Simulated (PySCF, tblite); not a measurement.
# C₇H₁₃PSe: geometry, infrared bands and NMR shifts

Wanted: the infrared bands and NMR shifts of C₇H₁₃PSe (`C=CC[P@](C)(=[Se])C(=C)C`), by calculation.

Computed with tblite 0.8.0 and PySCF 2.14.0, with density-fitted response routines of our own, on a single molecule in the gas phase. Atoms count from 0, in the outputs and in this text.

## (1) The starting structure

22 atoms, charge 0, multiplicity 1; geometry from: force field or distance geometry start.

Bonds of the start (Å): C0–C1 1.33, C1–C2 1.48, C2–P3 1.80, P3–C4 1.78, P3–Se5 2.14, P3–C6 1.78, C6–C7 1.34, C6–C8 1.50, C0–H9 1.07, C0–H10 1.11, C1–H11 1.07, C2–H12 1.11, C2–H13 1.11, C4–H14 1.11, C4–H15 1.12, C4–H16 1.10, C7–H17 1.09, C7–H18 1.10, C8–H19 1.09, C8–H20 1.12, C8–H21 1.10.

## (2) Relaxing the molecule with GFN2-xTB

The job: settings as JSON, then the geometry in Å.

```
{"job": {"kind": "relax", "xc": "GFN2-xTB", "basis": "xTB"}, "charge": 0, "multiplicity": 1}
C     -2.920500    -1.028900     0.486700
C     -2.374300    -0.004600    -0.154600
C     -1.167300    -0.241700    -0.972900
P      0.266900     0.705000    -0.448300
C     -0.103100     2.086900     0.615400
Se     1.425500     1.708400    -1.948500
C      1.586800    -0.336400     0.123300
C      2.335200    -0.041800     1.190900
C      1.869400    -1.603300    -0.631100
H     -2.589300    -2.044500     0.457300
H     -3.819800    -0.829100     1.098500
H     -2.765500     0.985300    -0.068600
H     -1.343600     0.018100    -2.037100
H     -0.890300    -1.315600    -0.950700
H      0.785600     2.465800     1.170800
H     -0.419900     2.960600    -0.006400
H     -0.913700     1.940000     1.348800
H      3.140600    -0.681400     1.544500
H      2.134200     0.881800     1.760800
H      1.152200    -2.375800    -0.362000
H      1.680700    -1.325800    -1.700400
H      2.919800    -1.903800    -0.517300
```

Command:

```
$ OMP_NUM_THREADS=1 python probes_run.py task.json out
```

The driver reads the jobs from task.json and runs them one after another.

Log:

```text
step      E/eV     max force
  0    -741.57759    2.981
  1    -741.90915    1.519
  2    -742.01703    1.052
  3    -742.07646    0.920
  4    -742.12336    0.505
  5    -742.15031    0.309
  6    -742.16437    0.315
  7    -742.18267    0.373
  8    -742.19975    0.309
  9    -742.21538    0.300
 10    -742.22645    0.282
 11    -742.23766    0.221
 12    -742.24823    0.236
 13    -742.25727    0.246
 14    -742.26434    0.233
 15    -742.26949    0.149
 16    -742.27373    0.158
 17    -742.27782    0.146
 18    -742.28181    0.155
 19    -742.28541    0.115
 20    -742.28842    0.123
 21    -742.29109    0.127
 22    -742.29357    0.132
 23    -742.29583    0.096
 24    -742.29793    0.099
 25    -742.30006    0.099
 26    -742.30250    0.123
 27    -742.30560    0.129
 28    -742.30947    0.141
 29    -742.31383    0.169
 30    -742.31850    0.182
 31    -742.32356    0.173
 32    -742.32831    0.152
 33    -742.33195    0.117
 34    -742.33478    0.114
 35    -742.33736    0.103
 36    -742.33995    0.133
 37    -742.34184    0.140
 38    -742.34388    0.116
 39    -742.34540    0.097
 40    -742.34778    0.102
 41    -742.34871    0.095
 42    -742.35013    0.058
 43    -742.35084    0.061
 44    -742.35174    0.077
 45    -742.35280    0.098
 46    -742.35412    0.079
 47    -742.35520    0.064
 48    -742.35599    0.063
 49    -742.35670    0.067
 50    -742.35754    0.074
 51    -742.35843    0.060
 52    -742.35917    0.063
 53    -742.35977    0.063
 54    -742.36047    0.063
 55    -742.36151    0.102
 56    -742.36285    0.115
 57    -742.36431    0.105
 58    -742.36556    0.107
 59    -742.36656    0.083
 60    -742.36758    0.094
 61    -742.36841    0.059
 62    -742.36900    0.049
 63    -742.36954    0.053
 64    -742.37021    0.092
 65    -742.37098    0.098
 66    -742.37181    0.072
 67    -742.37282    0.071
 68    -742.37432    0.108
 69    -742.37655    0.146
 70    -742.37933    0.167
 71    -742.38231    0.125
 72    -742.38526    0.124
 73    -742.38850    0.121
 74    -742.38988    0.289
 75    -742.39513    0.195
 76    -742.39857    0.141
 77    -742.40444    0.178
 78    -742.40754    0.161
 79    -742.41187    0.163
 80    -742.41543    0.095
 81    -742.41696    0.119
 82    -742.41948    0.111
 83    -742.42196    0.139
 84    -742.42419    0.196
 85    -742.42744    0.112
 86    -742.42958    0.076
 87    -742.43103    0.074
 88    -742.43240    0.100
 89    -742.43360    0.070
 90    -742.43466    0.067
 91    -742.43549    0.066
 92    -742.43626    0.069
 93    -742.43690    0.074
 94    -742.43744    0.064
 95    -742.43783    0.042
 96    -742.43807    0.041
 97    -742.43838    0.036
 98    -742.43871    0.034
 99    -742.43899    0.037
100    -742.43918    0.032
101    -742.43931    0.030
102    -742.43947    0.028
103    -742.43970    0.035
104    -742.43996    0.034
105    -742.44021    0.037
106    -742.44041    0.028
107    -742.44061    0.037
108    -742.44083    0.034
109    -742.44107    0.034
110    -742.44125    0.024
111    -742.44135    0.023
112    -742.44142    0.022
113    -742.44154    0.029
114    -742.44172    0.032
115    -742.44193    0.031
116    -742.44211    0.032
117    -742.44226    0.026
118    -742.44240    0.027
119    -742.44256    0.023
120    -742.44270    0.024
121    -742.44281    0.028
122    -742.44290    0.022
123    -742.44299    0.020
124    -742.44308    0.022
125    -742.44317    0.021
126    -742.44326    0.021
127    -742.44336    0.024
128    -742.44352    0.024
129    -742.44373    0.030
130    -742.44403    0.031
131    -742.44443    0.037
132    -742.44491    0.050
133    -742.44541    0.047
134    -742.44588    0.045
135    -742.44618    0.086
136    -742.44670    0.051
137    -742.44719    0.036
138    -742.44793    0.035
139    -742.44822    0.035
140    -742.44856    0.043
141    -742.44876    0.038
142    -742.44893    0.040
143    -742.44913    0.040
144    -742.44936    0.051
145    -742.44969    0.052
146    -742.45014    0.033
147    -742.45041    0.042
148    -742.45062    0.031
149    -742.45076    0.025
150    -742.45082    0.033
151    -742.45090    0.012
152    -742.45094    0.016
153    -742.45098    0.014
154    -742.45102    0.014
155    -742.45108    0.013
156    -742.45113    0.013
157    -742.45117    0.016
158    -742.45122    0.017
159    -742.45129    0.018
160    -742.45135    0.015
161    -742.45139    0.015
162    -742.45143    0.013
163    -742.45147    0.016
164    -742.45152    0.016
165    -742.45158    0.015
166    -742.45163    0.021
167    -742.45168    0.021
168    -742.45174    0.015
169    -742.45178    0.015
170    -742.45181    0.012
171    -742.45183    0.010
```

Along the way: (not every step is listed)

| step | energy from step 0 (eV) | largest force (eV/Å) |
| --- | --- | --- |
| 0 | 0.0000 | 2.9805 |
| 1 | -0.3316 | 1.5190 |
| 2 | -0.4394 | 1.0518 |
| 3 | -0.4989 | 0.9198 |
| 4 | -0.5458 | 0.5046 |
| 5 | -0.5727 | 0.3093 |
| 6 | -0.5868 | 0.3155 |
| 7 | -0.6051 | 0.3727 |
| 8 | -0.6222 | 0.3090 |
| 23 | -0.7182 | 0.0961 |
| 38 | -0.7663 | 0.1161 |
| 53 | -0.7822 | 0.0629 |
| 68 | -0.7967 | 0.1080 |
| 83 | -0.8444 | 0.1395 |
| 98 | -0.8611 | 0.0343 |
| 113 | -0.8640 | 0.0289 |
| 128 | -0.8659 | 0.0236 |
| 143 | -0.8715 | 0.0396 |
| 158 | -0.8736 | 0.0174 |
| 166 | -0.8740 | 0.0214 |
| 167 | -0.8741 | 0.0211 |
| 168 | -0.8741 | 0.0151 |
| 169 | -0.8742 | 0.0152 |
| 170 | -0.8742 | 0.0124 |
| 171 | -0.8742 | 0.0098 |

Close pairs (by a distance rule), those that changed most:

| bond | before (Å) | after (Å) | change (Å) |
| --- | --- | --- | --- |
| C2–P3 | 1.797 | 1.858 | +0.061 |
| P3–C6 | 1.776 | 1.828 | +0.052 |
| P3–Se5 | 2.145 | 2.097 | -0.048 |
| P3–C4 | 1.783 | 1.830 | +0.048 |
| C8–H20 | 1.121 | 1.091 | -0.030 |
| C0–H10 | 1.106 | 1.076 | -0.030 |
| C4–H15 | 1.118 | 1.090 | -0.028 |
| C7–H18 | 1.104 | 1.076 | -0.028 |

The next job starts from the end point, and lists it.

## (3) Infrared spectrum with GFN2-xTB

The job: settings as JSON, then the geometry in Å.

```
{"job": {"kind": "ir", "xc": "GFN2-xTB", "basis": "xTB"}, "charge": 0, "multiplicity": 1}
C     -2.093246    -1.356810     0.660786
C     -2.035592    -0.166773     0.089225
C     -1.261994     0.130210    -1.146028
P      0.402072     0.868283    -0.773988
C      0.044914     2.311826     0.292955
Se     1.437761     1.401715    -2.517363
C      1.262814    -0.383958     0.242062
C      1.563336    -0.171238     1.514179
C      1.670185    -1.594722    -0.530370
H     -1.592007    -2.214864     0.244404
H     -2.652553    -1.526476     1.564464
H     -2.559501     0.671076     0.530318
H     -1.769268     0.859816    -1.784426
H     -1.072360    -0.769464    -1.737469
H      0.990159     2.777801     0.568816
H     -0.524023     3.018691    -0.311774
H     -0.520203     2.037993     1.180473
H      2.113956    -0.902552     2.084697
H      1.275206     0.721100     2.041892
H      0.795666    -2.179733    -0.816021
H      2.174833    -1.287461    -1.447335
H      2.339434    -2.225075     0.049654
```

Log:

```text
mode    cm-1     km/mol
  1     -11.6      0.16
  2      30.1      1.43
  3      72.2      1.51
  4      97.2      0.25
  5     121.1      2.79
  6     124.9      2.99
  7     175.7      1.49
  8     188.7      0.44
  9     208.0      1.66
 10     233.7      0.39
 11     247.3      0.69
 12     305.2      2.53
 13     349.7      2.62
 14     412.7      4.13
 15     416.7      3.13
 16     479.5     24.99
 17     591.8     76.74
 18     631.8     20.38
 19     670.0     14.36
 20     720.5     34.54
 21     753.3     30.03
 22     791.7     56.84
 23     838.1    122.66
 24     860.4     65.60
 25     893.3     14.45
 26     897.2     36.59
 27     942.8      6.12
 28     949.0     18.49
 29     995.6      7.61
 30    1016.9      8.47
 31    1031.3      0.03
 32    1035.1     32.62
 33    1160.9     22.14
 34    1175.9     44.57
 35    1186.8      5.03
 36    1289.8      6.42
 37    1297.2     13.95
 38    1387.2     10.67
 39    1401.3      4.23
 40    1402.8      5.99
 41    1422.2      3.12
 42    1425.9      4.48
 43    1430.0      3.37
 44    1459.9      9.07
 45    1465.8      5.45
 46    1687.4      3.60
 47    1701.4     23.34
 48    2937.0      9.05
 49    2952.0      9.88
 50    2989.1      2.51
 51    2991.4     10.11
 52    2999.0      1.56
 53    3004.2      9.59
 54    3013.9     12.89
 55    3040.5     22.44
 56    3057.1     25.76
 57    3090.5     18.79
 58    3104.7     15.41
 59    3128.1     16.89
 60    3132.8     40.17
```

The strongest bands and the atoms that carry them (share of the mass-weighted mode):

| cm⁻¹ | km/mol | atoms |
| --- | --- | --- |
| 592 | 76.7 | P3 28 %, C1 19 %, H10 16 %, H9 10 % |
| 720 | 34.5 | C4 22 %, P3 22 %, C2 20 % |
| 792 | 56.8 | P3 21 %, C2 16 %, H13 16 %, H14 13 % |
| 838 | 122.7 | H16 45 %, C4 17 %, H15 17 %, H14 10 % |
| 860 | 65.6 | H14 25 %, H15 22 %, C4 13 % |
| 897 | 36.6 | H17 43 %, H18 31 %, C7 23 % |
| 1176 | 44.6 | H13 37 %, H12 33 %, C2 24 % |
| 3133 | 40.2 | H10 66 %, H9 23 % |

## (4) NMR shieldings: PBE0/pcSseg-1

Settings changed since step 3:

```diff
@@ -1,2 +1,2 @@
-{"job": {"kind": "ir", "xc": "GFN2-xTB", "basis": "xTB"}, "charge": 0, "multiplicity": 1}
+{"job": {"kind": "nmr", "xc": "PBE0", "basis": "pcSseg-1"}, "charge": 0, "multiplicity": 1}
 C     -2.093246    -1.356810     0.660786
```

Method: GIAO PBE0/pcSseg-1 NMR shielding, non-relativistic, gas phase.

Log:

```text
coarse grid: 82144 points
cycle   1  E = -3016.3313343617  dE =  7.083e-02  |g| = 7.851e-01  |ddm| = 4.422e+00
cycle   2  E = -3016.3233245025  dE =  8.010e-03  |g| = 5.989e-01  |ddm| = 1.531e+00
cycle   3  E = -3016.3950381127  dE = -7.171e-02  |g| = 2.564e-01  |ddm| = 1.122e+00
cycle   4  E = -3016.4111186071  dE = -1.608e-02  |g| = 7.080e-02  |ddm| = 4.068e-01
cycle   5  E = -3016.4122663454  dE = -1.148e-03  |g| = 2.185e-02  |ddm| = 9.475e-02
cycle   6  E = -3016.4123812677  dE = -1.149e-04  |g| = 4.217e-03  |ddm| = 2.308e-02
cycle   7  E = -3016.4123853363  dE = -4.069e-06  |g| = 1.518e-03  |ddm| = 7.034e-03
final grid: 173296 points
cycle   8  E = -3016.4123570987  dE =  8.810e-07  |g| = 2.529e-03  |ddm| = 7.740e-03
cycle   9  E = -3016.4123540984  dE =  3.000e-06  |g| = 4.218e-03  |ddm| = 9.725e-03
cycle  10  E = -3016.4123589339  dE = -4.836e-06  |g| = 2.410e-04  |ddm| = 5.746e-03
cycle  11  E = -3016.4123589488  dE = -1.490e-08  |g| = 6.099e-05  |ddm| = 3.163e-04
cycle  12  E = -3016.4123589495  dE = -7.676e-10  |g| = 9.310e-06  |ddm| = 5.132e-05
converged SCF energy = -3016.4123589495

GIAO shielding tensors (ppm)
atom      isotropic    diamagn.    paramagn.     s11        s22        s33       span
  0 C       60.401     255.565    -195.164    -53.664     74.612    160.254    213.918
  1 C       49.828     259.339    -209.511    -70.885     57.271    163.099    233.985
  2 C      138.185     256.243    -118.058    109.811    132.868    171.876     62.065
  3 P      274.964     966.432    -691.468    198.278    231.914    394.700    196.422
  4 C      165.862     256.963     -91.101    155.000    155.089    187.498     32.498
  5 Se    2094.884    3000.881    -905.997   2011.788   2028.585   2244.278    232.491
  6 C       36.602     270.258    -233.656    -70.978     27.814    152.970    223.948
  7 C       57.706     254.093    -196.387    -49.164     67.018    155.264    204.428
  8 C      165.731     246.734     -81.003    154.161    157.770    185.263     31.103
  9 H       26.465      32.906      -6.441     22.084     25.715     31.595      9.512
 10 H       26.301      30.000      -3.699     23.189     25.496     30.218      7.029
 11 H       25.831      32.848      -7.017     22.752     25.437     29.304      6.552
 12 H       28.924      32.110      -3.186     25.104     29.118     32.551      7.447
 13 H       28.693      33.491      -4.797     25.935     28.120     32.025      6.089
 14 H       29.963      30.996      -1.033     26.660     27.369     35.860      9.200
 15 H       30.025      30.813      -0.788     26.141     28.127     35.807      9.666
 16 H       29.864      34.361      -4.498     25.025     27.712     36.854     11.829
 17 H       25.836      31.539      -5.704     22.905     24.423     30.179      7.274
 18 H       26.301      33.971      -7.670     23.031     24.034     31.839      8.808
 19 H       30.053      31.520      -1.466     25.397     29.572     35.192      9.795
 20 H       28.191      29.380      -1.189     20.942     31.031     32.599     11.657
 21 H       29.967      29.860       0.107     25.702     27.686     36.512     10.809
```

It took 2.6 min on 1 thread, shared host.

The references, computed at this level on geometries of the same kind, shield at (ppm): ¹H TMS 31.72, ¹³C TMS 186.9, ³¹P H3PO4 318.4, ⁷⁷Se Me2Se 1758. Their shielding less the atom's gives the shift. The references are single molecules in the gas phase, so shifts against H2O, NH3, PH3, H3PO4 or CFCl3 are not on the usual liquid scales and can be off by tens of ppm. Atoms listed in one row are averaged.

| atoms | environment | σ (ppm) | δ (ppm) |
| --- | --- | --- | --- |
| C6 | fully substituted alkene carbon | 36.6 | 150.3 |
| C1 | alkene CH | 49.8 | 137.1 |
| C7 | terminal =CH2 carbon | 57.7 | 129.2 |
| C0 | terminal =CH2 carbon | 60.4 | 126.5 |
| C2 | allylic sp3 CH2 bonded to P | 138.2 | 48.7 |
| C8 | allylic methyl carbon | 165.7 | 21.2 |
| C4 | methyl carbon bonded to P | 165.9 | 21.1 |
| H11 | hydrogen on an alkene CH | 25.83 | 5.89 |
| H17 | hydrogen on a terminal =CH2 carbon | 25.84 | 5.88 |
| H10 | hydrogen on a terminal =CH2 carbon | 26.30 | 5.42 |
| H18 | hydrogen on a terminal =CH2 carbon | 26.30 | 5.42 |
| H9 | hydrogen on a terminal =CH2 carbon | 26.46 | 5.25 |
| H13 | hydrogen on an allylic sp3 CH2 bonded to P | 28.69 | 3.02 |
| H12 | hydrogen on an allylic sp3 CH2 bonded to P | 28.92 | 2.79 |
| H19, H20, H21 | hydrogen on an allylic methyl carbon | 29.40 | 2.31 |
| H14, H15, H16 | hydrogen on a methyl carbon bonded to P | 29.95 | 1.77 |
| P3 | phosphorus bonded to 3 C, Se | 275.0 | 43.4 |
| Se5 | selenium bonded to P | 2095 | -337 |

Charges from the same density, by scheme (e):

| atoms | Mulliken | IAO | Hirshfeld | ESP fit |
| --- | --- | --- | --- | --- |
| C0 | -0.12 | -0.31 | -0.10 | -0.56 |
| C1 | -0.25 | -0.14 | -0.04 | 0.04 |
| C2 | -0.31 | -0.47 | -0.11 | -0.39 |
| P3 | 0.46 | 1.02 | 0.34 | -0.09 |
| C4 | -0.44 | -0.65 | -0.16 | -0.75 |
| Se5 | -0.42 | -0.60 | -0.33 | -0.28 |
| C6 | -0.57 | -0.19 | -0.03 | 0.36 |
| C7 | -0.02 | -0.30 | -0.09 | -0.40 |
| C8 | -0.15 | -0.42 | -0.12 | -0.61 |

Mayer bond orders: C0–C1 1.97, C1–C2 1.02, C2–P3 0.89, P3–C4 0.99, P3–Se5 1.57, P3–C6 0.83, C6–C7 1.96, C6–C8 1.05.

## (5) Outcome

| quantity | value |
| --- | --- |
| strongest single infrared mode (GFN2-xTB) | 838 cm⁻¹, 123 km/mol |
| zero-point energy (GFN2-xTB) | 110.7 kcal/mol |
| ¹³C shifts against TMS (PBE0/pcSseg-1) | 150.3, 137.1, 129.2, 126.5, 48.7, 21.2, 21.1 ppm |
| ¹H shifts against TMS (PBE0/pcSseg-1, means over atoms taken as alike) | 5.89, 5.88, 5.42, 5.42, 5.25, 3.02, 2.79, 2.31, 1.77 ppm |
| ³¹P shifts against H3PO4 (PBE0/pcSseg-1) | 43.4 ppm |
| ⁷⁷Se shifts against Me2Se (PBE0/pcSseg-1) | -337 ppm |

What this shows: Relaxing lowered the energy by 0.874 eV in 171 steps; the close pair that moved most is C2–P3, from 1.797 to 1.858 Å. The lowest mode is slightly imaginary (12i cm⁻¹), a soft motion within the noise of the Hessian, so the minimum is not strictly shown. The strongest single mode, at 838 cm⁻¹, moves mainly H16, C4 and H15. GFN2-xTB is a fitted tight-binding method: band positions and strengths are rough. Its intensities can rank the bands wrongly. The most deshielded hydrogen is H11 (hydrogen on an alkene CH), at 5.89 ppm: a vinylic proton, deshielded by the sp2 carbon and the C=C anisotropy. Spin-orbit coupling is left out, which matters for shieldings and couplings at and beside the heavy atoms.
